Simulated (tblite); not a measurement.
# IPEA1-xTB (ALPB acetonitrile) run of C2H7FSeSi (SMILES FC[Se]C[SiH3])

What is the vertical singlet–triplet gap of C2H7FSeSi at IPEA1-xTB (ALPB acetonitrile)? Input form: a Python script.

The calculation is run with tblite 0.8.0.

11 further runs of the same task are left out: 3 that didn't finish, 8 set aside as unsound or not needed.

### 1 The system as given

C2H7FSeSi: 12 atoms, total charge 0, spin state singlet. As SMILES, `FC[Se]C[SiH3]`. The shape comes from GFN2-xTB, which is rough for such elements, and wasn't checked as a minimum. This is one conformer, not always the lowest.

Bond lengths: F1–C2 1.352 Å, C2–Se3 1.974 Å, Se3–C4 1.969 Å, C4–Si5 1.909 Å, C2–H6 1.096 Å, C2–H7 1.095 Å, C4–H8 1.089 Å, C4–H9 1.090 Å, Si5–H10 1.465 Å, Si5–H11 1.459 Å, Si5–H12 1.463 Å. Some angles: F1–C2–Se3 109.4°, C2–Se3–C4 95.4°, Se3–C4–Si5 113.2°, F1–C2–H6 108.3°, F1–C2–H7 108.5°, Se3–C2–H6 109.5°, Se3–C2–H7 109.6°, Se3–C4–H8 104.8°, Se3–C4–H9 106.6°, Si5–C4–H8 110.6°.

### 2 Energy and one-electron properties at IPEA1-xTB (ALPB acetonitrile)

The input, run.py:

```python
"""IPEA1-xTB single point with population analysis"""
import json
import numpy as np
from tblite.interface import Calculator
from tblite.interface import symbols_to_numbers

geometry = """
F     -2.541140     0.684570     1.930410
C     -1.798480     0.435790     0.828020
Se    -0.643520    -1.130490     1.156370
C      0.349100    -0.988890    -0.538370
Si     1.731580     0.327170    -0.492560
H     -2.478990     0.220970    -0.003700
H     -1.177570     1.313640     0.622210
H      0.769850    -1.980680    -0.698210
H     -0.390730    -0.812830    -1.319650
H      1.146340     1.640370    -0.213620
H      2.684750    -0.043350     0.548550
H      2.348820     0.333750    -1.819440
"""
lines = [l.split() for l in geometry.strip().splitlines()]
symbols = [l[0] for l in lines]
numbers = np.array(symbols_to_numbers(symbols))
positions = np.array([l[1:4] for l in lines], float) / 0.529177210903

calc = Calculator("IPEA1-xTB", numbers, positions, charge=0, uhf=0)
calc.add("spin-polarization", 1.0)
calc.add("alpb-solvation", "acetonitrile")
calc.add("bond-orders")
calc.add("molecular-multipoles")
sp = calc.singlepoint()

thr = 0.3
print(f"Total energy: {sp.get('energy') * 27.211386:.8f} eV")
eps = np.atleast_2d(sp.get("orbital-energies")) * 27.211386
occ = np.atleast_2d(sp.get("orbital-occupations"))
filled = occ.sum(axis=0) if eps.shape[0] == 1 else occ[0]
homo = np.nonzero(filled > 0.5)[0].max()
print(f"HOMO {eps[0, homo]:.4f} eV")
if homo + 1 < eps.shape[1]:
    print(f"LUMO {eps[0, homo + 1]:.4f} eV, gap {eps[0, homo + 1] - eps[0, homo]:.4f} eV")
mu = sp.get("dipole") * 2.541746
print(f"dipole: {np.linalg.norm(mu):.4f} D, components " + " ".join(f"{c:.4f}" for c in mu))
q = sp.get("charges")
print("atom     charge    atomic energy/Eh")
for i, (s, e) in enumerate(zip(symbols, sp.get("energies"))):
    print(f"{s:<2}{i + 1:<3} {q[i]:9.4f} {e:14.6f}")
bo = sp.get("bond-orders")
bo = bo[..., 0] if bo.ndim == 3 else bo
print("Wiberg-Mayer bond orders above {}:".format(thr))
for i in range(len(symbols)):
    for k in range(i):
        if bo[i, k] > thr:
            print(f"  {symbols[k]}{k + 1}-{symbols[i]}{i + 1}  {bo[i, k]:.3f}")
print("traceless quadrupole (xx xy yy xz yz zz, e bohr^2):", np.round(sp.get("quadrupole"), 4))
out = {k: np.asarray(sp.get(k)).tolist() for k in ("energy", "gradient", "charges", "dipole", "orbital-energies", "orbital-occupations", "bond-orders", "energies", "quadrupole")}
out.update(symbols=symbols, positions=(positions * 0.529177210903).tolist())
json.dump(out, open("results.json", "w"))
```

The run is started by

```
$ python run.py
```

Log:

```text
------------------------------------------------------------
  cycle        total energy    energy error   density error
------------------------------------------------------------
      1     -19.52141221673  -1.9676212E+01   2.7093880E-01
      2     -19.55582511124  -3.4412895E-02   1.6545356E-01
      3     -19.49860627663   5.7218835E-02   8.9372102E-02
      4     -19.57928439549  -8.0678119E-02   7.8486427E-03
      5     -19.57946353129  -1.7913580E-04   5.6716481E-03
      6     -19.57974542002  -2.8188874E-04   9.3656287E-04
      7     -19.57975077861  -5.3585906E-06   2.2141832E-04
      8     -19.57975086633  -8.7714874E-08   5.4332389E-05
      9     -19.57975087408  -7.7477544E-09   1.0934556E-05
------------------------------------------------------------

 total:                                   0.018 sec
Total energy: -532.79215882 eV
HOMO -10.8487 eV
LUMO -6.5353 eV, gap 4.3133 eV
dipole: 3.3973 D, components 0.8465 -0.1841 -3.2850
atom     charge    atomic energy/Eh
F 1     -0.2108      -5.402502
C 2      0.0845      -2.454268
Se3     -0.0051      -3.537470
C 4     -0.0705      -2.332276
Si5      0.1342      -2.055887
H 6      0.0547      -0.544262
H 7      0.0523      -0.546573
H 8      0.0578      -0.545156
H 9      0.0581      -0.542258
H 10    -0.0541      -0.539785
H 11    -0.0523      -0.541105
H 12    -0.0488      -0.538210
Wiberg-Mayer bond orders above 0.3:
  Se3-H6  0.967
traceless quadrupole (xx xy yy xz yz zz, e bohr^2): [-1.2365 -0.6032  4.6529 17.9098  0.1234 -3.4164]
```

Wall time 0.18 s (1 thread of Intel Xeon Platinum 8259CL at 2.50GHz (Skylake/Cascade Lake), shared host).

Atomic charges (e):

```tsv
atom	Mulliken
F1	-0.211
C2	+0.085
Se3	-0.005
C4	-0.070
Si5	+0.134
H6	+0.055
H7	+0.052
H8	+0.058
H9	+0.058
H10	-0.054
H11	-0.052
H12	-0.049
```

### 3 The triplet, same level

The input, calc.py:

```python
import json
import numpy as np
from tblite.interface import Calculator
from tblite.interface import symbols_to_numbers

geometry = """
F     -2.541140     0.684570     1.930410
C     -1.798480     0.435790     0.828020
Se    -0.643520    -1.130490     1.156370
C      0.349100    -0.988890    -0.538370
Si     1.731580     0.327170    -0.492560
H     -2.478990     0.220970    -0.003700
H     -1.177570     1.313640     0.622210
H      0.769850    -1.980680    -0.698210
H     -0.390730    -0.812830    -1.319650
H      1.146340     1.640370    -0.213620
H      2.684750    -0.043350     0.548550
H      2.348820     0.333750    -1.819440
"""
lines = [l.split() for l in geometry.strip().splitlines()]
symbols = [l[0] for l in lines]
numbers = np.array(symbols_to_numbers(symbols))
positions = np.array([l[1:4] for l in lines], float) / 0.52917721

xtb = Calculator("IPEA1-xTB", numbers, positions, charge=0, uhf=2)
xtb.add("spin-polarization", 1.0)
xtb.add("alpb-solvation", "acetonitrile")
xtb.add("bond-orders")
xtb.add("molecular-multipoles")
wfn = xtb.singlepoint()

thr = 0.2
print(f"Energy: {wfn.get('energy') * 2625.4996:.8f} kJ/mol")
eps = np.atleast_2d(wfn.get("orbital-energies")) * 27.211386
occ = np.atleast_2d(wfn.get("orbital-occupations"))
filled = occ.sum(axis=0) if eps.shape[0] == 1 else occ[0]
homo = np.nonzero(filled > 0.5)[0].max()
print(f"HOMO {eps[0, homo]:.4f} eV")
if homo + 1 < eps.shape[1]:
    print(f"LUMO {eps[0, homo + 1]:.4f} eV, gap {eps[0, homo + 1] - eps[0, homo]:.4f} eV")
mu = wfn.get("dipole") * 2.541746
print(f"dipole: {np.linalg.norm(mu):.4f} D, components " + " ".join(f"{c:.4f}" for c in mu))
q = wfn.get("charges")
print("atom     charge    atomic energy/Eh")
for i, (s, e) in enumerate(zip(symbols, wfn.get("energies"))):
    print(f"{s:<2}{i + 1:<3} {q[i]:9.4f} {e:14.6f}")
bo = wfn.get("bond-orders")
bo = bo[..., 0] if bo.ndim == 3 else bo
print("Wiberg-Mayer bond orders above {}:".format(thr))
for i in range(len(symbols)):
    for k in range(i):
        if bo[i, k] > thr:
            print(f"  {symbols[k]}{k + 1}-{symbols[i]}{i + 1}  {bo[i, k]:.3f}")
print("traceless quadrupole (xx xy yy xz yz zz, e bohr^2):", np.round(wfn.get("quadrupole"), 4))
out = {k: np.asarray(wfn.get(k)).tolist() for k in ("energy", "gradient", "charges", "dipole", "orbital-energies", "orbital-occupations", "bond-orders", "energies", "quadrupole")}
out.update(symbols=symbols, positions=(positions * 0.529177210903).tolist())
json.dump(out, open("results.json", "w"))
```

The run is started by

```
$ python calc.py
```

Log:

```text
------------------------------------------------------------
  cycle        total energy    energy error   density error
------------------------------------------------------------
      1     -19.30791158351  -1.9462711E+01   3.1244514E-01
      2     -19.39420833572  -8.6296752E-02   1.8237517E-01
      3     -19.37413509450   2.0073241E-02   1.5004620E-01
      4     -19.40762355721  -3.3488463E-02   3.8484227E-02
      5     -19.42149262815  -1.3869071E-02   3.2671521E-02
      6     -19.42855209517  -7.0594670E-03   1.3268921E-02
      7     -19.42878871006  -2.3661488E-04   6.9773996E-03
      8     -19.42917096937  -3.8225931E-04   1.8841699E-03
      9     -19.42918612236  -1.5152988E-05   4.2586732E-04
     10     -19.42918643808  -3.1572036E-07   1.3734277E-04
     11     -19.42918646740  -2.9322646E-08   5.1696386E-05
     12     -19.42918648858  -2.1181084E-08   1.3601745E-05
------------------------------------------------------------

 total:                                   0.023 sec
Energy: -51011.32135410 kJ/mol
HOMO -6.7393 eV
LUMO -5.8877 eV, gap 0.8516 eV
dipole: 4.4098 D, components 1.5444 -0.2615 -4.1222
atom     charge    atomic energy/Eh
F 1     -0.2635      -5.412380
C 2      0.0564      -2.438854
Se3      0.1121      -3.411851
C 4     -0.0785      -2.315240
Si5      0.1446      -2.044213
H 6      0.0399      -0.549880
H 7      0.0392      -0.551193
H 8      0.0496      -0.545382
H 9      0.0639      -0.540476
H 10    -0.0533      -0.540191
H 11    -0.0543      -0.541257
H 12    -0.0560      -0.538269
Wiberg-Mayer bond orders above 0.2:
  Se3-H6  0.967
traceless quadrupole (xx xy yy xz yz zz, e bohr^2): [-2.278   7.0008  6.2221 27.9291  0.0956 -3.9442]
```

Run time: 0.18 s. Hardware: 1 thread of Intel Xeon Platinum 8259CL at 2.50GHz (Skylake/Cascade Lake), shared host.

Atomic charges (e):

```tsv
atom	Mulliken
F1	-0.264
C2	+0.056
Se3	+0.112
C4	-0.079
Si5	+0.145
H6	+0.040
H7	+0.039
H8	+0.050
H9	+0.064
H10	-0.053
H11	-0.054
H12	-0.056
```

### 4 Summary of results

At IPEA1-xTB (ALPB acetonitrile):

| quantity | value |
| --- | --- |
| singlet: total energy | -19.57975 Eh |
| singlet: dipole moment | 3.40 D |
| singlet: HOMO energy | -10.85 eV |
| singlet: LUMO energy | -6.54 eV |
| singlet: HOMO–LUMO gap | 4.31 eV |
| singlet: largest force on an atom | 1.132 eV/Å |
| triplet: total energy | -19.42919 Eh |
| triplet: dipole moment | 4.41 D |
| triplet: HOMO energy (as the program lists it) | -6.74 eV |
| triplet: LUMO energy (as the program lists it) | -5.89 eV |
| triplet: largest force on an atom | 2.892 eV/Å |
| vertical energy of the triplet above the singlet | 4.097 eV |

**Reading.** At this shape the triplet lies 4.10 eV (94 kcal/mol) above the singlet. The largest force (singlet) is 1.13 eV/Å: the shape isn't a stationary point for this species at this level.
